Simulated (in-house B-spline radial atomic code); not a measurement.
# Bh⁵⁶⁺: ionisation energy by several methods

Aim: the ionisation energy of Bh⁵⁶⁺ by several methods, each as the difference of two self-consistent energies (Bh⁵⁶⁺ and the next ion, [Kr] 4d10 4f4).

Program: in-house B-spline radial atomic code version 1. Level of theory: scalar-relativistic (X2C), several functionals, spin-polarised, exact exchange averaged over the configuration; spherical all-electron atom at the radial basis limit. These are calculated values, not measurements, unless marked.

## Step 1: Starting point

```
element       : bohrium (Z = 107)
charge        : +56
electrons     : 51
configuration : [Kr] 4d10 4f5
nucleus       : Fermi, rms radius 5.973 fm
```

The outer shells:

[Kr] 4d10 4f5
```
[Kr] core
4d [↑↓][↑↓][↑↓][↑↓][↑↓]
4f [↑ ][↑ ][↑ ][↑ ][↑ ][  ][  ]
```

Where spins are not typed, each open shell is filled with up spins first.

The configuration is taken from the isoelectronic series, and need not be the lowest at this charge.

## Step 2: PBE0, a global hybrid

The run's settings:

```ini
Z = 107
electrons = 51.0
configuration = [Kr] 4d10 4f5
hamiltonian = x2c
method = pbe0
spin_polarised = True
nucleus = fermi
rms_radius = 5.973322202599964
mass_number = 270
atomic_mass = 270.133366
speed_of_light = 137.035999084
exact_exchange = averaged over the configuration
```

Command:

```
$ python run_scf.py task.json out
```

The settings of every run stand in task.json; they run in order.

The program writes no log. Results of the run, from its result record (rounded, main fields):

```text
{
  "status": "converged",
  "scf [iteration, energy, orbital gradient]": [
    [1, -39171.206236, 9.9],
    [2, -39323.6104552, 1.83],
    [3, -39330.8375503, 0.694],
    [4, -39331.9249366, 0.264],
    [5, -39332.1023492, 0.0628],
    [6, -39332.1129128, 0.000912],
    [7, -39332.1129144, 1.59e-05],
    [8, -39332.1129144, 3.73e-07]
  ],
  "energy [hartree]": {"total": -39332.1129144, "kinetic": 54299.7562171, "nuclear": -101513.996572, "coulomb": 8415.60159094, "exact_exchange": -130.649416402, "xc": -402.824734166},
  "orbitals [hartree, bohr; first row names the columns]": [
    ["name", "occ", "eps", "<r>", "<r^2>", "<1/r>", "r_max"],
    ["1s up", 1.0, -6320.6242, 0.0096525, 0.00013995, 204.18, 0.0047928],
    ["1s down", 1.0, -6320.6254, 0.0096525, 0.00013995, 204.18, 0.0047928],
    ["2s up", 1.0, -1341.6464, 0.043598, 0.0023331, 50.435, 0.037194],
    ["2s down", 1.0, -1341.6291, 0.043596, 0.0023329, 50.437, 0.037193],
    ["2p up", 3.0, -1077.2248, 0.042961, 0.0022899, 30.702, 0.032716],
    ["2p down", 3.0, -1077.2047, 0.042958, 0.0022895, 30.703, 0.032715],
    ["3s up", 1.0, -429.83797, 0.11508, 0.015336, 17.214, 0.10761],
    ["3s down", 1.0, -429.39961, 0.11499, 0.015312, 17.234, 0.10756],
    ["3p up", 3.0, -358.02374, 0.12205, 0.017415, 12.098, 0.11333],
    ["3p down", 3.0, -357.50759, 0.12192, 0.017379, 12.113, 0.11325],
    ["3d up", 5.0, -304.86679, 0.11344, 0.015003, 10.537, 0.094079],
    ["3d down", 5.0, -304.38718, 0.11326, 0.014953, 10.551, 0.093972],
    ["4s up", 1.0, -184.98577, 0.23915, 0.064709, 7.4872, 0.23391],
    ["4s down", 1.0, -184.34719, 0.2394, 0.064834, 7.4699, 0.23399],
    ["4p up", 3.0, -159.98212, 0.25843, 0.075932, 5.742, 0.25321],
    ["4p down", 3.0, -159.39543, 0.2588, 0.076134, 5.727, 0.25334],
    ["4d up", 5.0, -139.28317, 0.26245, 0.078986, 5.0936, 0.2536],
    ["4d down", 5.0, -138.63949, 0.26303, 0.079303, 5.0766, 0.25381],
    ["4f up", 5.0, -122.38654, 0.24228, 0.066517, 4.7516, 0.20846]
  ],
  "sum_r [bohr^k]": {"-1": 1029.944, "1": 8.328711, "2": 2.01326},
  "radius_at_0.001 [bohr]": 0.7847,
  "radius_enclosing_fraction [bohr]": {"0.5": 0.1385, "0.9": 0.3219, "0.99": 0.4556},
  "slater [hartree]": {
    "F0(4d up,4d up)": 3.4183,
    "F2(4d up,4d up)": 1.7281,
    "F4(4d up,4d up)": 1.1758,
    "F0(4d up,4d down)": 3.4145,
    "F2(4d up,4d down)": 1.7273,
    "F4(4d up,4d down)": 1.1753,
    "F0(4d up,4f up)": 3.5264,
    "F2(4d up,4f up)": 1.7448,
    "F4(4d up,4f up)": 1.1302,
    "G1(4d up,4f up)": 1.7283,
    "G3(4d up,4f up)": 1.2122,
    "G5(4d up,4f up)": 0.89661,
    "F0(4d down,4d down)": 3.4107,
    "F2(4d down,4d down)": 1.7265,
    "F4(4d down,4d down)": 1.1748,
    "F0(4d down,4f up)": 3.5224,
    "F2(4d down,4f up)": 1.7437,
    "F4(4d down,4f up)": 1.1295,
    "F0(4f up,4f up)": 3.731,
    "F2(4f up,4f up)": 2.0097,
    "F4(4f up,4f up)": 1.3206,
    "F6(4f up,4f up)": 0.9693
  },
  "ionisation_energy [hartree]": 123.637761
}
```

Wall time 0.63 s (1 thread, shared host).

The run also solves the next ion with the same method; the record keeps the difference, ionisation_energy. radius_at_0.001 is where the density falls to 0.001 electrons per bohr³.

Radial density 4πr²n(r) and radial functions P(r) = rR(r):

| r (bohr) | 4πr²n | 4d down | 4f up |
| --- | --- | --- | --- |
| 0.000952 | 85.26 | 0.0002 | 0.0000 |
| 0.00137 | 112.1 | 0.0004 | 0.0000 |
| 0.00196 | 140.8 | 0.0010 | 0.0000 |
| 0.00282 | 167.6 | 0.0025 | 0.0000 |
| 0.00405 | 184.0 | 0.0060 | 0.0000 |
| 0.00581 | 182.1 | 0.0148 | 0.0002 |
| 0.00835 | 161.4 | 0.0357 | 0.0006 |
| 0.0120 | 140.5 | 0.0843 | 0.0023 |
| 0.0172 | 152.0 | 0.1890 | 0.0077 |
| 0.0247 | 199.6 | 0.3971 | 0.0257 |
| 0.0355 | 219.1 | 0.7499 | 0.0800 |
| 0.0509 | 179.6 | 1.1917 | 0.2252 |
| 0.0731 | 186.1 | 1.4287 | 0.5585 |
| 0.105 | 203.8 | 0.9026 | 1.1568 |
| 0.151 | 122.1 | -0.6069 | 1.8784 |
| 0.217 | 121.3 | -2.0491 | 2.1890 |
| 0.311 | 82.10 | -1.9527 | 1.6332 |
| 0.446 | 11.79 | -0.7930 | 0.6570 |
| 0.641 | 0.2208 | -0.1127 | 0.1074 |
| 0.921 | 0.0002701 | -0.0038 | 0.0047 |

Clear maxima of the radial density (full grid of the record): 0.0049, 0.035, 0.088, 0.22 bohr.

## Step 3: M06-2X, a global hybrid

Changes to the settings of step 2:

```diff
@@ -4,3 +4,3 @@
 hamiltonian = x2c
-method = pbe0
+method = m062x
 spin_polarised = True
```

From the record:

```text
{
  "status": "converged",
  "warnings": ["states collapsed into the nucleus by a negative tau potential were left out of the aufbau"],
  "iterations": 30,
  "energy [hartree]": {"total": -39335.4015179, "kinetic": 54299.1245848, "nuclear": -101514.827674, "coulomb": 8416.19181451, "exact_exchange": -282.195505287, "xc": -253.69473824},
  "orbitals [hartree, bohr; first row names the columns]": [
    ["name", "occ", "eps", "<r>"],
    ["1s up", 1.0, -6333.1716, 0.0096513],
    ["1s down", 1.0, -6333.1736, 0.0096513],
    ["2s up", 1.0, -1345.1585, 0.043614],
    ["2s down", 1.0, -1345.1377, 0.043612],
    ["2p up", 3.0, -1080.4985, 0.04296],
    ["2p down", 3.0, -1080.4744, 0.042957],
    ["3s up", 1.0, -431.33825, 0.11519],
    ["3s down", 1.0, -430.88544, 0.11509],
    ["3p up", 3.0, -359.49112, 0.12212],
    ["3p down", 3.0, -358.92343, 0.12197],
    ["3d up", 5.0, -306.19222, 0.11344],
    ["3d down", 5.0, -305.58448, 0.11321],
    ["4s up", 1.0, -185.64794, 0.23922],
    ["4s down", 1.0, -185.03211, 0.2394],
    ["4p up", 3.0, -160.56522, 0.25848],
    ["4p down", 3.0, -159.9693, 0.2588],
    ["4d up", 5.0, -139.82175, 0.26231],
    ["4d down", 5.0, -139.08895, 0.26295],
    ["4f up", 5.0, -122.94965, 0.24203]
  ],
  "sum_r [bohr^k]": {"-1": 1029.929, "1": 8.327014, "2": 2.012518},
  "ionisation_energy [hartree]": 123.689213
}
```

Run time: 2.3 s. Hardware: 1 thread, shared host.

Meta-GGA runs start from a PBE run whose iterations are not counted.

## Step 4: TPSSh, a global hybrid

Changes to the settings of step 3:

```diff
@@ -4,3 +4,3 @@
 hamiltonian = x2c
-method = m062x
+method = tpssh
 spin_polarised = True
```

From the record:

```text
{
  "status": "converged",
  "iterations": 8,
  "energy [hartree]": {"total": -39331.2338827, "kinetic": 54296.5552997, "nuclear": -101510.305077, "coulomb": 8415.56203014, "exact_exchange": -52.2585285286, "xc": -480.787607235},
  "orbitals [hartree, bohr; first row names the columns]": [
    ["name", "occ", "eps", "<r>"],
    ["1s up", 1.0, -6316.3195, 0.0096526],
    ["1s down", 1.0, -6316.3205, 0.0096526],
    ["2s up", 1.0, -1339.5319, 0.043595],
    ["2s down", 1.0, -1339.5238, 0.043594],
    ["2p up", 3.0, -1075.4404, 0.042955],
    ["2p down", 3.0, -1075.4288, 0.042953],
    ["3s up", 1.0, -428.77628, 0.11508],
    ["3s down", 1.0, -428.43367, 0.11499],
    ["3p up", 3.0, -357.11571, 0.12204],
    ["3p down", 3.0, -356.69147, 0.12192],
    ["3d up", 5.0, -304.06491, 0.11345],
    ["3d down", 5.0, -303.68322, 0.1133],
    ["4s up", 1.0, -184.49652, 0.23915],
    ["4s down", 1.0, -183.90643, 0.23943],
    ["4p up", 3.0, -159.57875, 0.25845],
    ["4p down", 3.0, -159.04694, 0.25881],
    ["4d up", 5.0, -138.94493, 0.26249],
    ["4d down", 5.0, -138.38276, 0.26302],
    ["4f up", 5.0, -122.07752, 0.24231]
  ],
  "sum_r [bohr^k]": {"-1": 1029.894, "1": 8.329302, "2": 2.013523},
  "ionisation_energy [hartree]": 123.597231
}
```

Run time: 1.1 s. Hardware: 1 thread, shared host.

## Step 5: Results

| method | rung | total energy (hartree) | ΔSCF (eV) | −ε highest (eV) |
| --- | --- | --- | --- | --- |
| PBE0 | global hybrid | -39332.1129 | 3364.35 | 3330.31 (4f up) |
| M06-2X | global hybrid | -39335.4015 | 3365.75 | 3345.63 (4f up) |
| TPSSh | global hybrid | -39331.2339 | 3363.25 | 3321.90 (4f up) |

**Reading.** For the ionisation energy the methods span 2.50 eV, from TPSSh (3363.25 eV) to M06-2X (3365.75 eV), which is 0.074 % of the mean. No tabulated value is at hand. Relativistic terms that a run leaves out are large in so heavy an atom.

What each method cost (CPU seconds, one thread, shared host; runs marked * also made radial tables):

| method | CPU time |
| --- | --- |
| PBE0* | 0.63 s |
| TPSSh | 1.1 s |
| M06-2X* | 2.3 s |
